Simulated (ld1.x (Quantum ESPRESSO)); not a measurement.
**How the radius of the p waves shapes a TM potential for Th**

Aim: generate and test one potential in full, then change the radius of the p waves and see what happens to hardness, ghosts and transferability.

Method: ld1.x (Quantum ESPRESSO) 7.5, PBEsol, scalar-relativistic.

4 further runs of the same task are left out: 4 that didn't finish.

## (1) The atom and the settings

The settings as typed:

- element: thorium (Th, Z = 90)
- type: norm-conserving Troullier–Martins (Kleinman–Bylander form)
- frozen core: [Rn]
- valence charge: 4
- reference configuration: 5f0 6d1 7s0 7p0 (charge +3)
- partial waves: 7s (bound, empty): rc 3.25 bohr; 7p (bound, empty): rc 4.05 bohr; 6d (bound): rc 2.80 bohr; 5f (bound, empty): rc 2.10 bohr
- local potential: all-electron potential smoothed inside 1.85 bohr (lloc = -2)
- core correction: Bessel-smoothed model core, default radius (core density twice the valence density)

The nodes and maxima of the atom's own shells, from an earlier all-electron run, set the scale for the radii.

All-electron outer shells of the reference configuration (PBEsol, scalar-relativistic, ld1.x):

| shell | level (eV) | outermost node (bohr) | outermost maximum (bohr) |
| --- | --- | --- | --- |
| 6s | -68.27 | 0.81 | 1.40 |
| 6p | -45.27 | 0.92 | 1.67 |
| 5f | -25.93 | 0.46 | 1.15 |
| 6d | -22.86 | 1.12 | 2.25 |
| 7s | -21.76 | 1.78 | 3.12 |
| 7p | -16.03 | 2.15 | 3.86 |

## (2) The first potential

Input file Th.in:

```
 &input
   title='Th', zed=90., rel=1, dft='PBESOL', iswitch=3,
   config='[Rn] 5f0 6d1 7s0 7p0',
   nld=4, rlderiv=4.40, eminld=-4.0, emaxld=5.0, deld=0.02
 /
 &inputp
   pseudotype=2, tm=.true., lloc=-2, rcloc=1.85,
   nlcc=.true., new_core_ps=.true.,
   file_pseudopw='Th.UPF', file_wfcaegen='ae.wfc', file_wfcncgen='nc.wfc', file_beta='beta', file_chi='chi'
 /
4
7S  1  0   0.00   0.00  3.25  3.25  0.0
7P  2  1   0.00   0.00  4.05  4.05  0.0
6D  3  2   1.00   0.00  2.80  2.80  0.0
5F  4  3   0.00   0.00  2.10  2.10  0.0
 &test
   configts(1)='5f0 6d1 7s0 7p0'
 /
```

Command:

```sh
ld1.x < Th.in > Th.out
```

What the program wrote to Th.out (without the banner and most projector matrices):

```text
     Program LD1 v.7.5
     --------------------------- All-electron run ----------------------------

     Th
     scalar relativistic calculation

     atomic number is 90.00
     dft =PBESOL   lsd =0 sic =0 latt =0  beta=0.20 tr2=1.0E-14
     Exchange-correlation= PBESOL
                           (   1   4  10   8   0   0   0)
     mesh =1289 r(mesh) =  99.50325 a.u. xmin = -7.00 dx = 0.01250
     1 Ry =  13.60569312 eV, c = 137.03599908

     n l     nl                  e(Ry)          e(Ha)          e(eV)
     1 0     1S 1( 2.00)     -8088.5831     -4044.2915   -110050.7791
     2 0     2S 1( 2.00)     -1501.2745      -750.6373    -20425.8808
     2 1     2P 1( 6.00)     -1256.1100      -628.0550    -17090.2476
     3 0     3S 1( 2.00)      -377.5088      -188.7544     -5136.2692
     3 1     3P 1( 6.00)      -309.0980      -154.5490     -4205.4920
     4 0     4S 1( 2.00)       -96.1392       -48.0696     -1308.0401
     4 1     4P 1( 6.00)       -73.7822       -36.8911     -1003.8580
     3 2     3D 1(10.00)      -247.8861      -123.9431     -3372.6626
     5 0     5S 1( 2.00)       -22.4835       -11.2418      -305.9038
     5 1     5P 1( 6.00)       -15.6650        -7.8325      -213.1330
     4 2     4D 1(10.00)       -50.6534       -25.3267      -689.1746
     6 0     6S 1( 2.00)        -5.0174        -2.5087       -68.2657
     5 2     5D 1(10.00)        -8.3393        -4.1696      -113.4613
     4 3     4F 1(14.00)       -25.8847       -12.9424      -352.1793
     6 1     6P 1( 6.00)        -3.3270        -1.6635       -45.2665
     5 3     5F 1( 0.00)        -1.9061        -0.9530       -25.9335
     6 2     6D 1( 1.00)        -1.6799        -0.8400       -22.8563
     7 0     7S 1( 0.00)        -1.5996        -0.7998       -21.7634
     7 1     7P 1( 0.00)        -1.1784        -0.5892       -16.0330

     final scf error:  4.4E-15 reached in  27 iterations

     Etot =  -52879.309057 Ry,  -26439.654528 Ha, -719459.651583 eV

     Ekin =   61707.418569 Ry,   30853.709284 Ha,  839572.200458 eV
     Encl = -133294.192129 Ry,  -66647.096064 Ha,-1813559.873182 eV
     Eh   =   19600.045156 Ry,    9800.022578 Ha,  266672.199583 eV
     Exc  =    -892.580652 Ry,    -446.290326 Ha,  -12144.178440 eV

     normalization and overlap integrals

     s(1S/1S) =  1.000000  <r> =   0.0141  <r2> =    0.0003  r(max) =   0.0084
     s(2S/2S) =  1.000000  <r> =   0.0592  <r2> =    0.0042  r(max) =   0.0498
     s(2P/2P) =  1.000000  <r> =   0.0549  <r2> =    0.0037  r(max) =   0.0423
     s(3S/3S) =  1.000000  <r> =   0.1527  <r2> =    0.0267  r(max) =   0.1405
     s(3P/3P) =  1.000000  <r> =   0.1565  <r2> =    0.0284  r(max) =   0.1441
     s(4S/4S) =  1.000000  <r> =   0.3317  <r2> =    0.1241  r(max) =   0.3167
     s(4P/4P) =  1.000000  <r> =   0.3566  <r2> =    0.1443  r(max) =   0.3371
     s(3D/3D) =  1.000000  <r> =   0.1422  <r2> =    0.0236  r(max) =   0.1165
     s(5S/5S) =  1.000000  <r> =   0.6969  <r2> =    0.5427  r(max) =   0.6621
     s(5P/5P) =  1.000000  <r> =   0.7847  <r2> =    0.6907  r(max) =   0.7318
     s(4D/4D) =  1.000000  <r> =   0.3708  <r2> =    0.1582  r(max) =   0.3371
     s(6S/6S) =  1.000000  <r> =   1.5246  <r2> =    2.5897  r(max) =   1.4017
     s(5D/5D) =  1.000000  <r> =   0.9283  <r2> =    0.9784  r(max) =   0.8292
     s(4F/4F) =  1.000000  <r> =   0.3702  <r2> =    0.1610  r(max) =   0.2975
     s(6P/6P) =  1.000000  <r> =   1.8361  <r2> =    3.7674  r(max) =   1.6698
     s(5F/5F) =  1.000000  <r> =   1.4975  <r2> =    2.6944  r(max) =   1.1476
     s(6D/6D) =  1.000000  <r> =   2.5666  <r2> =    7.4289  r(max) =   2.2540
     s(7S/7S) =  1.000000  <r> =   3.3318  <r2> =   12.3159  r(max) =   3.1196
     s(7P/7P) =  1.000000  <r> =   4.0789  <r2> =   18.4519  r(max) =   3.8582

     ------------------------ End of All-electron run ------------------------

     --------------------- Generating NC pseudopotential ---------------------

      Generating local potential from pseudized AE potential:
      Matching radius rcloc =   1.8500
      Enforcing V''(0)=0 (lloc=-2)

      Local pseudo, rcloc= 1.869 Estimated cut-off energy=     8.95 Ry

      Computing core charge for nlcc:

       r > 2.97 : true rho core
      Core charge pseudized with two Bessel functions
      Integrated core pseudo-charge :   8.57

      Wfc   7S  rcut= 3.239  Using Troullier-Martins method

      Wfc   7P  rcut= 4.056  Using Troullier-Martins method

      Wfc   6D  rcut= 2.788  Using Troullier-Martins method

      Wfc   5F  rcut= 2.117  Using Troullier-Martins method

     ------------------- End of pseudopotential generation -------------------

     [... the all-electron block is printed once more ...]


     Computing logarithmic derivative in   4.39936
     Computing logarithmic derivative in   4.39936
     Computing the partial wave expansion
     R is outside the sphere for l=    0 j= 0.00
     R is outside the sphere for l=    1 j= 0.00
     R is outside the sphere for l=    2 j= 0.00
     R is outside the sphere for l=    3 j= 0.00

     ---------------------- Testing the pseudopotential ----------------------

     Th
     scalar relativistic calculation

     atomic number is 90.00   valence charge is  4.00
     dft =PBESOL   lsd =0 sic =0 latt =0  beta=0.20 tr2=1.0E-14
     mesh =1289 r(mesh) =  99.50325 xmin = -7.00 dx = 0.01250

     n l     nl             e AE (Ry)        e PS (Ry)    De AE-PS (Ry)
     4 3     5F   1( 0.00)       -1.90608       -1.90608        0.00000
     3 2     6D   1( 1.00)       -1.67991       -1.67991        0.00000
     1 0     7S   1( 0.00)       -1.59958       -1.59958        0.00000
     2 1     7P   1( 0.00)       -1.17840       -1.17840        0.00000

     eps = 2.2E-15  iter =  3

     Etot =  -52879.309057 Ry,  -26439.654528 Ha, -719459.651583 eV
     Etotps =    -9.578466 Ry,      -4.789233 Ha,    -130.321673 eV

     Ekin =       1.716403 Ry,       0.858201 Ha,      23.352851 eV
     Encl =      -3.799305 Ry,      -1.899653 Ha,     -51.692183 eV
     Ehrt =       0.349190 Ry,       0.174595 Ha,       4.750975 eV
     Ecxc =      -8.284176 Ry,      -4.142088 Ha,    -112.711950 eV
     (Ecc =      -7.570753 Ry,      -3.785376 Ha,    -103.005342 eV)
     Epseu=       0.439421 Ry,       0.219711 Ha,       5.978634 eV

     ---------------------- End of pseudopotential test ----------------------
```

Wall time 2.3 s (1 thread, shared host). This counts the later configuration tests of the new file too.

Partial waves on a coarse radial grid (AE all-electron, PS pseudo):

```csv
r (bohr),5f AE,5f PS,6d AE,6d PS
0.202,-0.3848,0.0072,0.1269,0.0021
0.405,-0.1476,0.0949,0.0533,0.0167
0.607,0.3718,0.3387,-0.3015,0.0535
0.810,0.7082,0.6578,-0.3287,0.1184
1.012,0.8445,0.8741,-0.1338,0.2102
1.215,0.8583,0.9178,0.1220,0.3229
1.418,0.8092,0.8473,0.3522,0.4433
1.620,0.7326,0.7447,0.5254,0.5549
1.822,0.6465,0.6478,0.6395,0.6437
2.025,0.5602,0.5603,0.7014,0.6997
2.228,0.4793,0.4793,0.7216,0.7204
2.430,0.4064,0.4064,0.7107,0.7105
2.632,0.3420,0.3420,0.6784,0.6784
2.835,0.2856,0.2856,0.6323,0.6323
3.037,0.2375,0.2375,0.5788,0.5788
3.240,0.1965,0.1965,0.5220,0.5220
3.442,0.1621,0.1621,0.4655,0.4655
3.645,0.1333,0.1333,0.4108,0.4108
3.847,0.1094,0.1094,0.3598,0.3598
4.050,0.0894,0.0894,0.3126,0.3126
4.252,0.0730,0.0730,0.2700,0.2700
4.455,0.0594,0.0594,0.2316,0.2316
4.658,0.0482,0.0482,0.1976,0.1976
4.860,0.0391,0.0391,0.1680,0.1680
5.062,0.0316,0.0316,0.1421,0.1421
5.265,0.0255,0.0255,0.1196,0.1196
```

## (3) Configuration tests

Input file Th.test.in:

```
 &input
   title='Th', zed=90., rel=1, dft='PBESOL', iswitch=2,
   config='[Rn] 5f0 6d1 7s0 7p0'
 /
 &test
   file_pseudo='Th.UPF', nconf=8,
   configts(1)='5f0 6d1 7s0 7p0',
   configts(2)='5f0 6d2 7s2 7p0',
   configts(3)='5f0 6d2 7s1 7p0',
   configts(4)='5f0 6d2 7s0 7p0',
   configts(5)='5f0 6d1 7s2 7p0',
   configts(6)='5f1 6d1 7s2 7p0',
   configts(7)='5f0 6d2 7s1 7p1',
   configts(8)='5f0 6d2 7s0 7p2'
 /
```

Command:

```sh
ld1.x < Th.test.in > Th.test.out
```

Th.test.out, the pseudopotential blocks:

```text
     ---------------------- Testing the pseudopotential ----------------------

     Th
     scalar relativistic calculation

     atomic number is 90.00   valence charge is  4.00
     dft =PBESOL   lsd =0 sic =0 latt =0  beta=0.20 tr2=1.0E-14
     mesh =1289 r(mesh) =  99.50325 xmin = -7.00 dx = 0.01250

     n l     nl             e AE (Ry)        e PS (Ry)    De AE-PS (Ry)
     4 3     5F   1( 0.00)       -1.90608       -1.90608        0.00000
     3 2     6D   1( 1.00)       -1.67991       -1.67991        0.00000
     1 0     7S   1( 0.00)       -1.59958       -1.59958        0.00000
     2 1     7P   1( 0.00)       -1.17840       -1.17840        0.00000

     eps = 1.2E-15  iter =  3

     Etot =  -52879.309057 Ry,  -26439.654528 Ha, -719459.651582 eV
     Etotps =    -9.578466 Ry,      -4.789233 Ha,    -130.321675 eV

     Ekin =       1.716403 Ry,       0.858201 Ha,      23.352848 eV
     Encl =      -3.799305 Ry,      -1.899653 Ha,     -51.692182 eV
     Ehrt =       0.349190 Ry,       0.174595 Ha,       4.750975 eV
     Ecxc =      -8.284176 Ry,      -4.142088 Ha,    -112.711950 eV
     (Ecc =      -7.570753 Ry,      -3.785376 Ha,    -103.005342 eV)
     Epseu=       0.439421 Ry,       0.219711 Ha,       5.978633 eV

     ---------------------- End of pseudopotential test ----------------------

     ---------------------- Testing the pseudopotential ----------------------

     Th
     [...]
     n l     nl             e AE (Ry)        e PS (Ry)    De AE-PS (Ry)
     4 3     5F   1( 0.00)       -0.28212       -0.26232       -0.01979  !
     3 2     6D   1( 2.00)       -0.22803       -0.22065       -0.00738  !
     1 0     7S   1( 2.00)       -0.32688       -0.32856        0.00167
     2 1     7P   1( 0.00)       -0.09028       -0.09721        0.00693  !

     eps = 8.7E-15  iter = 16

     Etot =  -52882.097885 Ry,  -26441.048942 Ha, -719497.595521 eV
     Etotps =   -12.356868 Ry,      -6.178434 Ha,    -168.123761 eV
     dEtot_ae =      -2.788828 Ry
     dEtot_ps =      -2.778402 Ry,   Delta E=      -0.010426 Ry

     [...]
     ---------------------- End of pseudopotential test ----------------------

     ---------------------- Testing the pseudopotential ----------------------

     Th
     [...]
     n l     nl             e AE (Ry)        e PS (Ry)    De AE-PS (Ry)
     4 3     5F   1( 0.00)       -0.72288       -0.69404       -0.02884  !
     3 2     6D   1( 2.00)       -0.63815       -0.62632       -0.01183  !
     1 0     7S   1( 1.00)       -0.69856       -0.69762       -0.00094
     2 1     7P   1( 0.00)       -0.40172       -0.40852        0.00680  !

     eps = 1.1E-15  iter =  7

     Etot =  -52881.588510 Ry,  -26440.794255 Ha, -719490.665122 eV
     Etotps =   -11.846865 Ry,      -5.923432 Ha,    -161.184805 eV
     dEtot_ae =      -2.279453 Ry
     dEtot_ps =      -2.268398 Ry,   Delta E=      -0.011055 Ry

     [...]
     ---------------------- End of pseudopotential test ----------------------

     ---------------------- Testing the pseudopotential ----------------------

     Th
     [...]
     n l     nl             e AE (Ry)        e PS (Ry)    De AE-PS (Ry)
     4 3     5F   1( 0.00)       -1.22500       -1.18919       -0.03580  !
     3 2     6D   1( 2.00)       -1.09488       -1.07970       -0.01517  !
     1 0     7S   1( 0.00)       -1.09973       -1.09574       -0.00399
     2 1     7P   1( 0.00)       -0.74622       -0.74982        0.00360

     eps = 6.6E-15  iter =  6

     Etot =  -52880.691621 Ry,  -26440.345811 Ha, -719478.462329 eV
     Etotps =   -10.952248 Ry,      -5.476124 Ha,    -149.012923 eV
     dEtot_ae =      -1.382564 Ry
     dEtot_ps =      -1.373781 Ry,   Delta E=      -0.008783 Ry

     [...]
     ---------------------- End of pseudopotential test ----------------------

     ---------------------- Testing the pseudopotential ----------------------

     Th
     [...]
     n l     nl             e AE (Ry)        e PS (Ry)    De AE-PS (Ry)
     4 3     5F   1( 0.00)       -0.82295       -0.82164       -0.00131
     3 2     6D   1( 1.00)       -0.70238       -0.69772       -0.00465
     1 0     7S   1( 2.00)       -0.74544       -0.74414       -0.00130
     2 1     7P   1( 0.00)       -0.43324       -0.43756        0.00432

     eps = 1.6E-15  iter =  7

     Etot =  -52881.640138 Ry,  -26440.820069 Ha, -719491.367555 eV
     Etotps =   -11.906102 Ry,      -5.953051 Ha,    -161.990765 eV
     dEtot_ae =      -2.331081 Ry
     dEtot_ps =      -2.327635 Ry,   Delta E=      -0.003446 Ry

     [...]
     ---------------------- End of pseudopotential test ----------------------

     ---------------------- Testing the pseudopotential ----------------------

     Th
     [...]
     n l     nl             e AE (Ry)        e PS (Ry)    De AE-PS (Ry)
     4 3     5F   1( 1.00)       -0.09458       -0.03166       -0.06292  !
     3 2     6D   1( 1.00)       -0.17523       -0.16190       -0.01332  !
     1 0     7S   1( 2.00)       -0.30213       -0.30898        0.00686  !
     2 1     7P   1( 0.00)       -0.08527       -0.09700        0.01173  !

     eps = 1.3E-15  iter = 21

     Etot =  -52882.085324 Ry,  -26441.042662 Ha, -719497.424616 eV
     Etotps =   -12.306643 Ry,      -6.153322 Ha,    -167.440412 eV
     dEtot_ae =      -2.776267 Ry
     dEtot_ps =      -2.728177 Ry,   Delta E=      -0.048090 Ry

     [...]
     ---------------------- End of pseudopotential test ----------------------

     ---------------------- Testing the pseudopotential ----------------------

     Th
     [...]
     n l     nl             e AE (Ry)        e PS (Ry)    De AE-PS (Ry)
     4 3     5F   1( 0.00)       -0.37761       -0.35622       -0.02139  !
     3 2     6D   1( 2.00)       -0.30356       -0.29377       -0.00979  !
     1 0     7S   1( 1.00)       -0.38580       -0.38478       -0.00103
     2 1     7P   1( 1.00)       -0.13717       -0.14144        0.00427

     eps = 3.1E-15  iter =  9

     Etot =  -52881.855255 Ry,  -26440.927627 Ha, -719494.294371 eV
     Etotps =   -12.119532 Ry,      -6.059766 Ha,    -164.894630 eV
     dEtot_ae =      -2.546198 Ry
     dEtot_ps =      -2.541065 Ry,   Delta E=      -0.005133 Ry

     [...]
     ---------------------- End of pseudopotential test ----------------------

     ---------------------- Testing the pseudopotential ----------------------

     Th
     [...]
     n l     nl             e AE (Ry)        e PS (Ry)    De AE-PS (Ry)
     4 3     5F   1( 0.00)       -0.46542       -0.44605       -0.01937  !
     3 2     6D   1( 2.00)       -0.37045       -0.36099       -0.00946  !
     1 0     7S   1( 0.00)       -0.43516       -0.43339       -0.00178
     2 1     7P   1( 2.00)       -0.17522       -0.17805        0.00283

     eps = 7.7E-15  iter = 10

     Etot =  -52881.600988 Ry,  -26440.800494 Ha, -719490.834898 eV
     Etotps =   -11.870242 Ry,      -5.935121 Ha,    -161.502871 eV
     dEtot_ae =      -2.291931 Ry
     dEtot_ps =      -2.291776 Ry,   Delta E=      -0.000156 Ry

     [...]
     ---------------------- End of pseudopotential test ----------------------
```

Energies count from the reference configuration 5f0 6d1 7s0 7p0; the error is all-electron less pseudo.

| valence configuration | charge | ΔE all-electron (eV) | error AE − PS (meV) |
| --- | --- | --- | --- |
| 5f0 6d2 7s2 7p0 | 0 | -37.944 | -142 |
| 5f0 6d2 7s1 7p0 | +1 | -31.014 | -150 |
| 5f0 6d2 7s0 7p0 | +2 | -18.811 | -119 |
| 5f0 6d1 7s2 7p0 | +1 | -31.716 | -47 |
| 5f1 6d1 7s2 7p0 | 0 | -37.773 | -654 |
| 5f0 6d2 7s1 7p1 | 0 | -34.643 | -70 |
| 5f0 6d2 7s0 7p2 | 0 | -31.183 | -2.1 |

## (4) Scattering by logarithmic derivatives

Taken from the files of the generation run. The phase is arctan(r·u′/u) with u = r·R, unwrapped, with energies in Ry. A pole is an energy at which the radial function vanishes at the test radius. The pseudo phase is shifted by a multiple of π to meet the all-electron one at the reference energy. Levels narrower than the energy grid can be missing from the poles. The last column is the largest difference on the grid between −1 and +1 Ry.

| channel | radius (bohr) | reference (Ry) | poles AE | poles PS | window around the reference with phases within 0.05 rad (Ry) | largest difference near zero (rad) |
| --- | --- | --- | --- | --- | --- | --- |
| s | 4.40 | -1.60 | -1.23, 2.04 | -1.24, 0.35, 3.07 | below -0.6 | 2.169 |
| p | 4.40 | -1.18 | -3.32, -0.40, 3.15 | -3.49, -0.48, 1.44 | -3.3 to -0.1 | 2.540 |
| d | 4.40 | -1.68 | -1.57, 0.95, 4.83 | -1.58, 0.82, 3.72 | below -0.6 | 0.122 |
| f | 4.40 | -1.91 | -1.90, 0.18, 3.07 | -1.90, 0.22, 3.31 | below -0.7 | 0.051 |

Phases (rad) along the scan:

```csv
E (Ry),p AE,p PS,f AE,f PS
-4.00,1.424,1.425,1.441,1.441
-3.52,1.398,1.364,1.429,1.429
-3.04,-1.745,-1.754,1.414,1.414
-2.56,-1.788,-1.794,1.391,1.391
-2.08,-1.867,-1.873,1.343,1.343
-1.60,-2.135,-2.144,-1.823,-1.823
-1.12,-4.106,-4.106,-1.981,-1.979
-0.64,-4.638,-4.652,-3.170,-3.119
-0.16,-4.767,-4.813,-4.559,-4.545
0.32,-4.871,-5.220,-4.752,-4.740
0.80,-5.093,-7.633,-4.893,-4.867
1.28,-6.765,-7.824,-5.362,-5.169
1.76,-7.618,-7.903,-7.457,-7.233
2.24,-7.756,-7.989,-7.731,-7.687
2.72,-7.818,-8.210,-7.816,-7.790
3.20,-7.858,-10.212,-7.867,-7.844
3.68,-7.894,-10.806,-7.915,-7.886
4.16,-7.936,-10.911,-7.985,-7.931
4.64,-8.006,-10.959,-8.180,-8.003
```

## (5) Plane-wave convergence, by spherical Bessel functions

This step uses the generator's waves and projectors in a separate script. Basis: spherical Bessel functions vanishing at 20 bohr, q² up to the cutoff; potential fixed at the reference.

All-electron valence levels (Ry): 7s -1.5996, 7p -1.1784, 6d -1.6799, 5f -1.9061. The lowest levels of each channel (Ry) by cutoff; the last column sums, over occupied levels, occupation times the distance from the level at 400 Ry. A positive value at high cutoff is not a bound level.

```csv
cutoff (Ry),s #1,s #2,p #1,p #2,d #1,f #1,Σ f·Δε (mRy)
8,-5.4788,-1.5982,-2.8540,-1.1783,-1.6764,-0.8745,3.5
10,-5.6800,-1.5992,-3.1859,-1.1784,-1.6791,-0.9160,0.8
12,-5.7584,-1.5993,-3.3620,-1.1784,-1.6792,-0.9589,0.7
15,-5.7824,-1.5994,-3.4690,-1.1784,-1.6794,-1.0316,0.5
400,-5.7893,-1.5996,-3.5011,-1.1784,-1.6799,-1.9061,0.0
```

The sum stays within 10 mRy from 8 Ry and within 1 mRy from 10 Ry. The sum leaves out empty levels, which can need more. Ghost test: ghost states, bound below the all-electron valence or empty levels of the same l: s at -78.8 eV, p at -47.6 eV.

(Part 1 of 2 ends here.)
